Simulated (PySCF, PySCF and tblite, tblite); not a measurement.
# C5H8GeN2: telling isomers apart by computed NMR, part 4 of 4

PySCF and tblite. Atoms count from 0. Earlier steps stand in the parts before.

### Step 25. Averages, isomer C: properties at PBE/pcSseg-1 in benzene

What the job is given:

```
{"job": {"study": "conf", "smiles": "Cc1c[c]([GeH3])ncn1", "search": {"seed": 1284, "n_embed": 45, "ff_keep": 10, "window": 2.5, "nmax": 2, "temps": [250, 298.15, 350], "t_ref": 298.15, "order": 0.0005}, "level": {"nmr": {"xc": "PBE", "basis": "pcSseg-1", "solvent": "benzene"}, "alter": {"geometry": "GFN1-xTB"}, "change": "PBE/pcSseg-1; solvent benzene; GFN1-xTB geometries"}, "kind": "conf"}, "charge": 0, "multiplicity": 1}
C     -2.552726    -0.976569     0.106394
C     -1.334213    -0.119074    -0.049880
C     -0.044252    -0.608616     0.136523
C      1.019954     0.265223    -0.025228
Ge     2.906888    -0.155189     0.201446
N      0.799708     1.546603    -0.356908
C     -0.459724     1.930979    -0.515326
N     -1.524829     1.154287    -0.375507
H     -2.653121    -1.297367     1.144424
H     -2.475045    -1.868570    -0.515968
H     -3.440541    -0.414102    -0.177758
H      0.129354    -1.649177     0.399150
H      3.340318     0.008020     1.618587
H      3.700621     0.787187    -0.632237
H      3.217009    -1.563232    -0.184267
H     -0.637000     2.968540    -0.784854
```

Output:

```text
conformer  sym    E(xTB)   E(DFT)   G(298.15 K)  weight  dipole/D
    1     C1      0.000    0.000    0.000   1.0000    2.689

mean shielding (ppm) by class
class atoms           250 K   298.15 K      350 K
  0 C  0            154.413    154.413    154.413
  1 C  1              14.51      14.51      14.51
  2 C  2              50.12      50.12      50.12
  3 C  3              6.915      6.915      6.915
  4 Ge 4           1521.838   1521.838   1521.838
  5 N  5            -81.623    -81.623    -81.623
  6 C  6             19.715     19.715     19.715
  7 N  7            -61.597    -61.597    -61.597
  8 H  8,9,10        28.862     28.862     28.862
  9 H  11             23.87      23.87      23.87
 10 H  12,13,14      27.434     27.434     27.434
 11 H  15            22.117     22.117     22.117
```

Wall time 39 s (1 thread of Arm Neoverse N1, shared host). This counts the runs that the step sums up.

Against the first level, at 298 K (shieldings, ppm; largest changes first):

```
        atoms  KT3/pcSseg-1 in water  PBE/pcSseg-1 in benzene  change
          Ge4                   1563                     1522     -41
           N5                  -43.6                    -81.6   -38.0
           N7                  -29.6                    -61.6   -32.0
           C3                   22.0                      6.9   -15.0
           C6                   34.4                     19.7   -14.7
           C1                   26.2                     14.5   -11.7
           C2                   60.7                     50.1   -10.6
           C0                  158.1                    154.4    -3.7
          H15                  22.71                    22.12   -0.60
H12, H13, H14                  27.81                    27.43   -0.37
```

Weights: from PBE0/def2-SVP in water energies 1: 100 %; from PBE/pcSseg-1 in benzene energies 1: 100 % (with a dispersion term where the level has one and the same thermal terms, so they don't follow from the SCF energies alone). Times: 59 s and 39 s.

### Step 26. Which isomer fits the signals?

What the job is given:

```
{"job": {"study": "set", "relation": "regioisomers", "members": [{"smiles": "[CH3:1][c:2]1[n:3][cH:4][c:5]([GeH3:6])[cH:7][n:8]1"}, {"smiles": "[CH3:1][c:2]1[n:3][cH:4][n:5][cH:6][c:7]1[GeH3:8]"}, {"smiles": "[CH3:1][c:2]1[cH:3][c:4]([GeH3:5])[n:6][cH:7][n:8]1"}, {"smiles": "[CH3:1][c:2]1[cH:3][n:4][c:5]([GeH3:6])[n:7][cH:8]1"}, {"smiles": "[CH3:1][c:2]1[n:3][cH:4][cH:5][c:6]([GeH3:7])[n:8]1"}], "charge": 0, "search": {"seed": 1284, "n_embed": 45, "ff_keep": 10, "window": 2.5, "nmax": 2, "temps": [250, 298.15, 350], "t_ref": 298.15, "order": 0.0005}, "level": {"nmr": {"xc": "KT3", "basis": "pcSseg-1", "solvent": "water"}, "sp": {"xc": "PBE0", "basis": "def2-SVP", "solvent": "water"}}, "dp4": {"C": [2.5, 10], "H": [0.15, 10]}, "second_levels": [{"nmr": {"xc": "HF", "basis": "6-31G*"}, "wide": true, "change": "HF/6-31G*"}, {"nmr": {"xc": "PBE", "basis": "pcSseg-1", "solvent": "benzene"}, "wide": true, "alter": {"geometry": "GFN1-xTB"}, "change": "PBE/pcSseg-1; solvent benzene; GFN1-xTB geometries"}], "kind": "set"}, "charge": 0, "multiplicity": 1}
C      3.092634    -0.067162     0.048422
C      1.603155    -0.032911     0.006995
N      1.010884     1.152402     0.095230
C     -0.308127     1.174981     0.077992
C     -1.085466     0.025321    -0.026906
Ge    -3.030872     0.065142    -0.029867
C     -0.355996    -1.155761    -0.126938
N      0.962755    -1.190318    -0.110830
H      3.418774    -0.165720     1.083282
H      3.458410    -0.923776    -0.509801
H      3.495133     0.858645    -0.351674
H     -0.765648     2.156914     0.144768
H     -3.514894     1.353350    -0.606934
H     -3.570757    -0.053164     1.358151
H     -3.564100    -1.074226    -0.832553
H     -0.853482    -2.114773    -0.230748
```

Output:

```text
isomer  G rel   conformers  SMILES
A     0.000      1   Cc1nc[c]([GeH3])cn1
B     0.664      1   Cc1ncnc[c]1[GeH3]
C     1.952      1   Cc1c[c]([GeH3])ncn1
D     4.518      1   Cc1cn[c]([GeH3])nc1
E     1.770      1   Cc1ncc[c]([GeH3])n1

signals of isomer B at the second level: probabilities [0.22765, 0.77234, 0.0, 0.0, 1e-05]

signals of isomer C at the second level: probabilities [0.0, 0.0, 0.98017, 0.0, 0.01983]
```

The 5 candidates (regioisomers), with energies and dipoles from their ensembles above, at 298 K; shieldings at KT3/pcSseg-1 in water:

```
isomer               SMILES  conformers    ΔE    ΔG  μ rms (D)
     A  Cc1nc[c]([GeH3])cn1           1  0.19  0.00       1.74
     B    Cc1ncnc[c]1[GeH3]           1  0.00  0.66       3.00
     C  Cc1c[c]([GeH3])ncn1           1  2.44  1.95       3.29
     D  Cc1cn[c]([GeH3])nc1           1  4.59  4.52       4.30
     E  Cc1ncc[c]([GeH3])n1           1  2.38  1.77       1.96
```

Energies in kcal/mol.

The signals of isomer B, computed at a second level (HF/6-31G*), stand in for a spectrum. The test takes 5 C values, 5 H values (hydrogens on carbon alone). Each candidate's shieldings are matched to them as sorted lists by a straight-line fit, or by a shift alone where signals are few or close (slope 1; a small slope inflates the errors), and the errors are weighed by Student-t tails (C: width 2.5 ppm, H: width 0.15 ppm).

```
candidate  C slope  C mean error  C largest  H slope  H mean error  H largest  P(C)  P(H)  P(all)
        A     0.90           3.9        7.1     0.90          0.09       0.22  81.9   4.7    22.8
        B     0.90           4.4       11.0     0.93          0.02       0.04  14.3  90.6    77.2
        C     0.91           5.4       13.3     0.86          0.22       0.55   0.5   0.0     0.0
        D     0.94           8.1       20.3     0.95          0.09       0.22   0.0   4.7     0.0
        E     0.91           4.9        9.7     0.80          0.22       0.56   3.3   0.0     0.0
```

Errors in ppm, probabilities in per cent.

The signals of isomer C, computed at a second level (PBE/pcSseg-1 in benzene on GFN1-xTB geometries), stand in for a spectrum. The test takes 5 C values, 5 H values (hydrogens on carbon alone). Each candidate's shieldings are matched to them as sorted lists by a straight-line fit, or by a shift alone where signals are few or close (slope 1; a small slope inflates the errors), and the errors are weighed by Student-t tails (C: width 2.5 ppm, H: width 0.15 ppm).

```
candidate  C slope  C mean error  C largest  H slope  H mean error  H largest  P(C)  P(H)  P(all)
        A     0.92           2.5        5.5     0.98          0.40       1.01   0.7   0.0     0.0
        B     0.92           1.2        1.7     1.02          0.33       0.82  45.2   0.0     0.0
        C     0.93           1.0        2.1     0.96          0.10       0.24  53.1  45.1    98.0
        D     0.97           3.4        7.3     1.03          0.40       1.01   0.1   0.0     0.0
        E     0.92           2.6        4.5     0.88          0.09       0.23   0.9  54.9     2.0
```

Errors in ppm, probabilities in per cent.

### Step 27. What came out

The summary covers parts 1 to 4.

```
                                                     quantity                                                 value
                                         conformers, isomer A  1; the first in weight is no. 1 (Cs), 100 % at 298 K
                            root-mean-square dipole, isomer A                                                1.74 D
        averaged 13C shifts, isomer A (KT3/pcSseg-1 in water)                         163.0, 156.4, 118.7, 28.9 ppm
         averaged 1H shifts, isomer A (KT3/pcSseg-1 in water)                                  8.84, 3.86, 2.88 ppm
                                         conformers, isomer B  1; the first in weight is no. 1 (Cs), 100 % at 298 K
                            root-mean-square dipole, isomer B                                                3.00 D
        averaged 13C shifts, isomer B (KT3/pcSseg-1 in water)                  165.4, 156.1, 153.3, 122.9, 29.0 ppm
         averaged 1H shifts, isomer B (KT3/pcSseg-1 in water)                            9.09, 8.76, 3.89, 2.77 ppm
                                         conformers, isomer C  1; the first in weight is no. 1 (C1), 100 % at 298 K
                            root-mean-square dipole, isomer C                                                3.29 D
        averaged 13C shifts, isomer C (KT3/pcSseg-1 in water)                  163.6, 159.3, 151.2, 124.9, 27.4 ppm
         averaged 1H shifts, isomer C (KT3/pcSseg-1 in water)                            9.02, 7.74, 3.93, 2.71 ppm
                                         conformers, isomer D  1; the first in weight is no. 1 (Cs), 100 % at 298 K
                            root-mean-square dipole, isomer D                                                4.30 D
        averaged 13C shifts, isomer D (KT3/pcSseg-1 in water)                         164.3, 150.3, 128.7, 19.1 ppm
         averaged 1H shifts, isomer D (KT3/pcSseg-1 in water)                                  8.69, 3.96, 2.39 ppm
                                         conformers, isomer E  1; the first in weight is no. 1 (C1), 100 % at 298 K
                            root-mean-square dipole, isomer E                                                1.96 D
        averaged 13C shifts, isomer E (KT3/pcSseg-1 in water)                  165.4, 161.5, 149.2, 121.7, 28.9 ppm
         averaged 1H shifts, isomer E (KT3/pcSseg-1 in water)                            8.66, 7.46, 3.93, 2.84 ppm
                                        lowest in free energy                                              isomer A
                                     signals of B (HF/6-31G*)                                      best fit B, 77 %
signals of C (PBE/pcSseg-1 in benzene on GFN1-xTB geometries)                                      best fit C, 98 %
```

The search found one conformer for isomer A in the window, so the averages are its own values. Spin-orbit coupling is left out, which matters at and beside the heavy atoms. The search found one conformer for isomer B in the window, so the averages are its own values. The search found one conformer for isomer C in the window, so the averages are its own values. The search found one conformer for isomer D in the window, so the averages are its own values. The search found one conformer for isomer E in the window, so the averages are its own values. Between KT3/pcSseg-1 in water and HF/6-31G*, Ge7 of isomer B changes most, by 236 ppm of raw shielding. Going from KT3/pcSseg-1 in water to PBE/pcSseg-1 in benzene moves Ge4 of isomer C most, by 41 ppm of raw shielding (the geometries differ too). The test names the right isomer, B, with 77 %, which is no clear verdict. Carbon and hydrogen point to different candidates. The test names the right isomer, C, with 98 %. The stand-in spectrum is computed, so it shares conformers and some errors with the candidates; a measured one would test harder.
